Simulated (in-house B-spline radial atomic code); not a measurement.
**Dy²⁰⁺: excited configurations**

How much energy does it take to promote electrons of Dy²⁰⁺ to other shells? Each configuration is solved by itself and compared with the reference.

Method: Dirac-Hartree-Fock, average of configuration, Fermi nucleus, basis-set limit. Code: in-house B-spline radial atomic code version 1.

## (1) What is computed

- element: dysprosium (Z = 66)
- charge: +20
- electrons: 46
- configuration: [Kr] 4d10
- Hamiltonian: Dirac-Coulomb
- nucleus: Fermi, rms radius 5.222 fm

Outer shells as boxes (Hund's rule):

[Kr] 4d10
```
[Kr] core
4d [↑↓][↑↓][↑↓][↑↓][↑↓]
```

Settings of the run:

```ini
Z = 66
electrons = 46.0
configuration = [Kr] 4d10
hamiltonian = dirac
method = hf
spin_polarised = False
nucleus = fermi
rms_radius = 5.2218
mass_number = 164
atomic_mass = 163.929180819
speed_of_light = 137.035999084
```

This reference run was done before. Its total energy is -12017.933684 hartree, and its levels are (the highest eight at most):

```csv
orbital,occupation,energy (eV),<r> (bohr)
3p3/2,4,-2255.90,0.2360
3d3/2,4,-1909.56,0.2087
3d5/2,6,-1872.98,0.2127
4s1/2,2,-944.99,0.5094
4p1/2,2,-860.25,0.5147
4p3/2,4,-817.07,0.5376
4d3/2,4,-674.10,0.5471
4d5/2,6,-665.61,0.5546
```

## (2) Configuration [Ar] 3d10 4s2 4p5 4d10 7s1

Changes to the settings of step 1:

```diff
@@ -2,3 +2,3 @@
 electrons = 46.0
-configuration = [Kr] 4d10
+configuration = [Ar] 3d10 4s2 4p5 4d10 7s1
 hamiltonian = dirac
```

Launch:

```console
> python run_scf.py task.json out
```

One command runs all members of the session, one after another, from task.json.

Main fields of the result record, rounded:

```text
status: converged
iterations: 8
energy [hartree]: {"total": -11994.278418, "kinetic": 13168.0693292, "nuclear": -28592.8522706, "coulomb": 3667.37246646, "exact_exchange": -236.867943066}
breit [hartree]: {"gaunt": 12.85609, "retardation": -1.351325, "frequency_dependence": -0.1843144}
qed [hartree]: {"self_energy": 9.097467, "uehling": -1.513111, "wichmann_kroll": 0.05023967}
recoil [hartree]: 0.02594494
total_with_corrections [hartree]: -11975.2974308
orbitals [hartree, bohr; first row names the columns]:
  - ["name", "occ", "eps", "<r>"]
  - ["1s1/2", 2.0, -2009.6964, 0.021114]
  - ["2s1/2", 2.0, -356.8478, 0.089164]
  - ["2p1/2", 2.0, -339.61223, 0.074485]
  - ["2p3/2", 4.0, -310.14347, 0.081505]
  - ["3s1/2", 2.0, -97.944146, 0.23285]
  - ["3p1/2", 2.0, -90.424153, 0.22312]
  - ["3p3/2", 4.0, -84.1607, 0.23608]
  - ["3d3/2", 4.0, -71.469084, 0.20847]
  - ["3d5/2", 6.0, -70.122498, 0.21249]
  - ["4s1/2", 2.0, -35.616265, 0.50666]
  - ["4p1/2", 1.6667, -32.61197, 0.51114]
  - ["4p3/2", 3.3333, -31.00556, 0.5335]
  - ["4d3/2", 4.0, -25.703065, 0.54179]
  - ["4d5/2", 6.0, -25.38501, 0.54897]
  - ["7s1/2", 1.0, -6.8363546, 2.3187]
sum_r [bohr^k]: {"-1": 433.2397, "1": 16.08386, "2": 12.61441}
energy_minus_base [hartree]: 23.6552663
energy_minus_base_with_corrections [hartree]: 23.6278711
```

Wall time 1.3 s (1 thread, shared host).

energy_minus_base is the energy less that of the reference run.

## (3) Run with [Ar] 3d9 4s2 4p6 4d10 5d1

Changes to the settings of step 2:

```diff
@@ -2,3 +2,3 @@
 electrons = 46.0
-configuration = [Ar] 3d10 4s2 4p5 4d10 7s1
+configuration = [Ar] 3d9 4s2 4p6 4d10 5d1
 hamiltonian = dirac
```

Main fields:

```text
status: converged
iterations: 9
energy [hartree]: {"total": -11962.06425, "kinetic": 13138.3480548, "nuclear": -28503.8868752, "coulomb": 3637.44070663, "exact_exchange": -233.966136232}
breit [hartree]: {"gaunt": 12.83099, "retardation": -1.350718, "frequency_dependence": -0.185789}
qed [hartree]: {"self_energy": 9.102216, "uehling": -1.513469, "wichmann_kroll": 0.050253}
recoil [hartree]: 0.02595726
total_with_corrections [hartree]: -11943.1048045
orbitals [hartree, bohr; first row names the columns]:
  - ["name", "occ", "eps", "<r>"]
  - ["1s1/2", 2.0, -2011.1266, 0.021115]
  - ["2s1/2", 2.0, -358.35611, 0.08913]
  - ["2p1/2", 2.0, -341.13187, 0.074449]
  - ["2p3/2", 4.0, -311.65447, 0.081455]
  - ["3s1/2", 2.0, -98.656379, 0.23192]
  - ["3p1/2", 2.0, -91.166278, 0.22182]
  - ["3p3/2", 4.0, -84.836044, 0.2346]
  - ["3d3/2", 3.6, -72.424911, 0.2086]
  - ["3d5/2", 5.4, -71.059131, 0.21261]
  - ["4s1/2", 2.0, -35.647126, 0.50331]
  - ["4p1/2", 2.0, -32.526872, 0.50756]
  - ["4p3/2", 4.0, -30.884834, 0.52994]
  - ["4d3/2", 4.0, -25.632149, 0.53478]
  - ["4d5/2", 6.0, -25.305362, 0.54198]
  - ["5d3/2", 0.4, -13.115892, 1.091]
  - ["5d5/2", 0.6, -13.016165, 1.1001]
sum_r [bohr^k]: {"-1": 431.8917, "1": 15.06911, "2": 8.132157}
energy_minus_base [hartree]: 55.8694343
energy_minus_base_with_corrections [hartree]: 55.8204974
```

It took 1.2 s on 1 thread, shared host.

## (4) Configuration [Ar] 3d9 4s2 4p6 4d10 8p1

Changes to the settings of step 3:

```diff
@@ -2,3 +2,3 @@
 electrons = 46.0
-configuration = [Ar] 3d9 4s2 4p6 4d10 5d1
+configuration = [Ar] 3d9 4s2 4p6 4d10 8p1
 hamiltonian = dirac
```

Main fields:

```text
status: converged
iterations: 9
energy [hartree]: {"total": -11953.6982997, "kinetic": 13130.0930991, "nuclear": -28458.3607469, "coulomb": 3608.33210482, "exact_exchange": -233.76275668}
breit [hartree]: {"gaunt": 12.82872, "retardation": -1.350205, "frequency_dependence": -0.1858831}
qed [hartree]: {"self_energy": 9.102692, "uehling": -1.513524, "wichmann_kroll": 0.05025491}
recoil [hartree]: 0.02594777
total_with_corrections [hartree]: -11934.7402968
orbitals [hartree, bohr; first row names the columns]:
  - ["name", "occ", "eps", "<r>"]
  - ["1s1/2", 2.0, -2011.8229, 0.021115]
  - ["2s1/2", 2.0, -359.05348, 0.089128]
  - ["2p1/2", 2.0, -341.83073, 0.074447]
  - ["2p3/2", 4.0, -312.35253, 0.081452]
  - ["3s1/2", 2.0, -99.317927, 0.23188]
  - ["3p1/2", 2.0, -91.830458, 0.22177]
  - ["3p3/2", 4.0, -85.497019, 0.23454]
  - ["3d3/2", 3.6, -73.090842, 0.20855]
  - ["3d5/2", 5.4, -71.7241, 0.21255]
  - ["4s1/2", 2.0, -36.247463, 0.50278]
  - ["4p1/2", 2.0, -33.125562, 0.50692]
  - ["4p3/2", 4.0, -31.478971, 0.52917]
  - ["4d3/2", 4.0, -26.220373, 0.53371]
  - ["4d5/2", 6.0, -25.892105, 0.54084]
  - ["8p1/2", 0.33333, -4.7417131, 3.2902]
  - ["8p3/2", 0.66667, -4.6589043, 3.3494]
sum_r [bohr^k]: {"-1": 431.2019, "1": 17.28483, "2": 19.11494}
energy_minus_base [hartree]: 64.2353846
energy_minus_base_with_corrections [hartree]: 64.1850051
```

Wall time 1.6 s (1 thread, shared host).

Radial density 4πr²n(r) and radial functions P(r) = rR(r):

```csv
r (bohr),4πr²n,3d5/2,8p3/2
0.00229,17.14,0.0002,0.0022
0.00359,31.76,0.0006,0.0050
0.00563,53.44,0.0020,0.0113
0.00882,77.46,0.0072,0.0242
0.0138,90.74,0.0244,0.0487
0.0217,84.41,0.0792,0.0887
0.0340,83.39,0.2328,0.1344
0.0533,111.4,0.6005,0.1423
0.0835,107.2,1.2729,0.0382
0.131,89.23,2.0338,-0.1587
0.205,94.87,2.1536,-0.1563
0.322,41.11,1.2608,0.2016
0.504,47.17,0.3263,0.1276
0.790,12.48,0.0334,-0.3636
1.24,0.3780,0.0021,0.3646
1.94,0.1301,0.0000,-0.3386
3.04,0.1489,0.0000,0.3592
4.77,0.1363,0.0000,0.3794
7.48,1.675e-05,0.0000,0.0044
11.7,3.293e-09,0.0000,-0.0001
```

Clear maxima of the radial density (full grid of the record): 0.014, 0.067, 0.16, 0.50, 2.4, 3.8 bohr.

## (5) [Ar] 3d9 4s2 4p6 4d10 6d1

Changes to the settings of step 4:

```diff
@@ -2,3 +2,3 @@
 electrons = 46.0
-configuration = [Ar] 3d9 4s2 4p6 4d10 8p1
+configuration = [Ar] 3d9 4s2 4p6 4d10 6d1
 hamiltonian = dirac
```

Main fields:

```text
status: converged
iterations: 8
energy [hartree]: {"total": -11957.3545477, "kinetic": 13133.648386, "nuclear": -28479.1616797, "coulomb": 3621.98357867, "exact_exchange": -233.824832761}
breit [hartree]: {"gaunt": 12.82885, "retardation": -1.350301, "frequency_dependence": -0.1858092}
qed [hartree]: {"self_energy": 9.102423, "uehling": -1.513499, "wichmann_kroll": 0.05025402}
recoil [hartree]: 0.02595249
total_with_corrections [hartree]: -11938.396682
orbitals [hartree, bohr; first row names the columns]:
  - ["name", "occ", "eps", "<r>"]
  - ["1s1/2", 2.0, -2011.5036, 0.021115]
  - ["2s1/2", 2.0, -358.72999, 0.089129]
  - ["2p1/2", 2.0, -341.50692, 0.074448]
  - ["2p3/2", 4.0, -312.02885, 0.081453]
  - ["3s1/2", 2.0, -99.008576, 0.2319]
  - ["3p1/2", 2.0, -91.519812, 0.22179]
  - ["3p3/2", 4.0, -85.187709, 0.23456]
  - ["3d3/2", 3.6, -72.779846, 0.20857]
  - ["3d5/2", 5.4, -71.413505, 0.21257]
  - ["4s1/2", 2.0, -35.961403, 0.50299]
  - ["4p1/2", 2.0, -32.839916, 0.50717]
  - ["4p3/2", 4.0, -31.195073, 0.52947]
  - ["4d3/2", 4.0, -25.939141, 0.53406]
  - ["4d5/2", 6.0, -25.611425, 0.54122]
  - ["6d3/2", 0.4, -8.3733192, 1.7638]
  - ["6d5/2", 0.6, -8.3235037, 1.7751]
sum_r [bohr^k]: {"-1": 431.5171, "1": 15.73194, "2": 10.28352}
energy_minus_base [hartree]: 60.5791365
energy_minus_base_with_corrections [hartree]: 60.52862
```

Wall time 1.2 s (1 thread, shared host).

## (6) Configuration [Ar] 3d10 4s2 4p5 4d10 4f1

Changes to the settings of step 5:

```diff
@@ -2,3 +2,3 @@
 electrons = 46.0
-configuration = [Ar] 3d9 4s2 4p6 4d10 6d1
+configuration = [Ar] 3d10 4s2 4p5 4d10 4f1
 hamiltonian = dirac
```

Main fields:

```text
status: converged
iterations: 9
energy [hartree]: {"total": -12006.061364, "kinetic": 13178.9878649, "nuclear": -28665.2422386, "coulomb": 3717.96516149, "exact_exchange": -237.77215183}
breit [hartree]: {"gaunt": 12.85031, "retardation": -1.350924, "frequency_dependence": -0.1842358}
qed [hartree]: {"self_energy": 9.093879, "uehling": -1.512601, "wichmann_kroll": 0.05022301}
recoil [hartree]: 0.02592355
total_with_corrections [hartree]: -11987.0887856
orbitals [hartree, bohr; first row names the columns]:
  - ["name", "occ", "eps", "<r>"]
  - ["1s1/2", 2.0, -2008.5713, 0.021114]
  - ["2s1/2", 2.0, -355.66433, 0.089158]
  - ["2p1/2", 2.0, -338.44225, 0.074479]
  - ["2p3/2", 4.0, -308.96758, 0.081497]
  - ["3s1/2", 2.0, -96.717751, 0.23293]
  - ["3p1/2", 2.0, -89.203587, 0.2232]
  - ["3p3/2", 4.0, -82.943552, 0.23619]
  - ["3d3/2", 4.0, -70.256409, 0.2086]
  - ["3d5/2", 6.0, -68.909792, 0.21262]
  - ["4s1/2", 2.0, -34.61241, 0.50948]
  - ["4p1/2", 1.6667, -31.62333, 0.51441]
  - ["4p3/2", 3.3333, -30.042141, 0.53722]
  - ["4d3/2", 4.0, -24.765692, 0.5471]
  - ["4d5/2", 6.0, -24.454481, 0.55448]
  - ["4f5/2", 0.42857, -18.714003, 0.55281]
  - ["4f7/2", 0.57143, -18.655341, 0.55578]
sum_r [bohr^k]: {"-1": 434.3365, "1": 14.3995, "2": 7.09077}
energy_minus_base [hartree]: 11.8723202
energy_minus_base_with_corrections [hartree]: 11.8365163
```

It took 1.4 s on 1 thread, shared host.

## (7) The excitation energies

| net move | configuration | energy above the reference (eV) | with Breit, QED, recoil (eV) | largest <r> (bohr) |
| --- | --- | --- | --- | --- |
| 4p → 4f | [Ar] 3d10 4s2 4p5 4d10 4f1 | 323.06 | 322.09 | 0.556 |
| 4p → 7s | [Ar] 3d10 4s2 4p5 4d10 7s1 | 643.69 | 642.95 | 2.32 |
| 3d → 5d | [Ar] 3d9 4s2 4p6 4d10 5d1 | 1520.28 | 1518.95 | 1.10 |
| 3d → 6d | [Ar] 3d9 4s2 4p6 4d10 6d1 | 1648.44 | 1647.07 | 1.78 |
| 3d → 8p | [Ar] 3d9 4s2 4p6 4d10 8p1 | 1747.93 | 1746.56 | 3.35 |

Quantum defects of the promoted electron, δ = n − ζ/√(−2ε) with ζ = 21 and ε its orbital energy in hartree:

| promotion | δ |
| --- | --- |
| 4p → 7s | 1.321 |
| 3d → 5d | 0.890 |
| 3d → 6d | 0.859 |
| 3d → 8p | 1.141 |

**Reading.** At the bottom stands 4p → 4f (323.06 eV), at the top 3d → 8p (1747.93 eV). Koopmans' estimate of the ionisation threshold is 665.61 eV; 3 configurations exceed it by over 2 % and could autoionise. Two partly filled shells share a symmetry and can mix in the average, which may lower the energy, for: 3d → 5d; 3d → 6d. These are averages over configurations, without correlation, not spectroscopic levels.
